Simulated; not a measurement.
Working through the interaction energy of a dimer with the counterpoise correction of CH₄Si, SMILES C[SiH]

With the Python package of the program (0.2.0).

Interactive session:
```pycon
>>> import dft as az
>>> BASIS_SET = "def2-SVP"
>>> FUNCTIONAL = "hf"
>>> FIRST = [
...     ("C", (-0.1429, -0.3847, -0.4389)),
...     ("Si", (0.7686, 0.3435, 1.0629)),
...     ("H", (-1.1999, -0.5169, -0.2179)),
...     ("H", (0.2675, -1.3506, -0.7158)),
...     ("H", (-0.0578, 0.2776, -1.298)),
...     ("H", (0.3644, 1.6311, 1.6077)),
... ]
>>> SECOND = [
...     ("C", (3.4441, 2.3893, 2.809)),
...     ("Si", (4.0593, 2.7257, 4.5768)),
...     ("H", (4.2572, 2.0271, 2.1832)),
...     ("H", (3.0446, 3.2906, 2.355)),
...     ("H", (2.6592, 1.6359, 2.8123)),
...     ("H", (4.6482, 1.6505, 5.3612)),
... ]
>>> def energy(atoms, ghosts=()):
...     molecule = az.Crystal.molecule()
...     for symbol, xyz in atoms:
...         molecule = molecule.atom(symbol, xyz)
...     calc = (
...         molecule.calculation()
...         .basis(gaussian=BASIS_SET)
...         .functional(FUNCTIONAL)
...     )
...     deck = calc.input()
...     if ghosts:
...         deck = deck.set(az.key.basis.gaussian.ghost_atoms, [{"symbol": s, "position_ang": list(xyz)} for s, xyz in ghosts])
...     return az.Session.from_dict(deck).plan().execute().report["free_energy_ev"]
...
>>> # monomers in their own basis and in the basis of the dimer
>>> both = energy(FIRST + SECOND)

>>> alone = energy(FIRST) + energy(SECOND)
>>> ghosted = energy(FIRST, SECOND) + energy(SECOND, FIRST)
>>> print(f"dimer {both:.6f} eV")
dimer -17900.981022 eV
>>> print(f"interaction, uncorrected   {96.485332 * (both - alone):8.3f} kJ/mol")
interaction, uncorrected      4.846 kJ/mol
>>> print(f"interaction, counterpoise  {96.485332 * (both - ghosted):8.3f} kJ/mol")
interaction, counterpoise     5.883 kJ/mol
>>> print(f"basis-set superposition    {96.485332 * (alone - ghosted):8.3f} kJ/mol")
basis-set superposition       1.038 kJ/mol
```

Uncorrected it is 4.846 kJ/mol, with the counterpoise correction 5.883 kJ/mol; the difference, 1.04 kJ/mol, is the superposition error. In this basis both values are repulsive.

Caveats:
- Total energies depend on the basis set; only differences at equal settings carry meaning.
- The dimer is a generated trial pose of unrelaxed monomers, not a minimum, so the figure is no binding energy, and the basis set is small.
- Hartree-Fock leaves correlation out, so bond, atomisation and ionisation energies come out well too low.
- This level lacks the dispersion part of the attraction (electrostatics and induction are there), which can decide the sign where the interaction is weak.
- Finished in 2.8 s on 1 thread of Intel(R) Xeon(R) 6975P-C (Granite Rapids) (shared host), peak memory 0.23 GiB.

(Lines on the test bed's own set-up are left out of the output.)
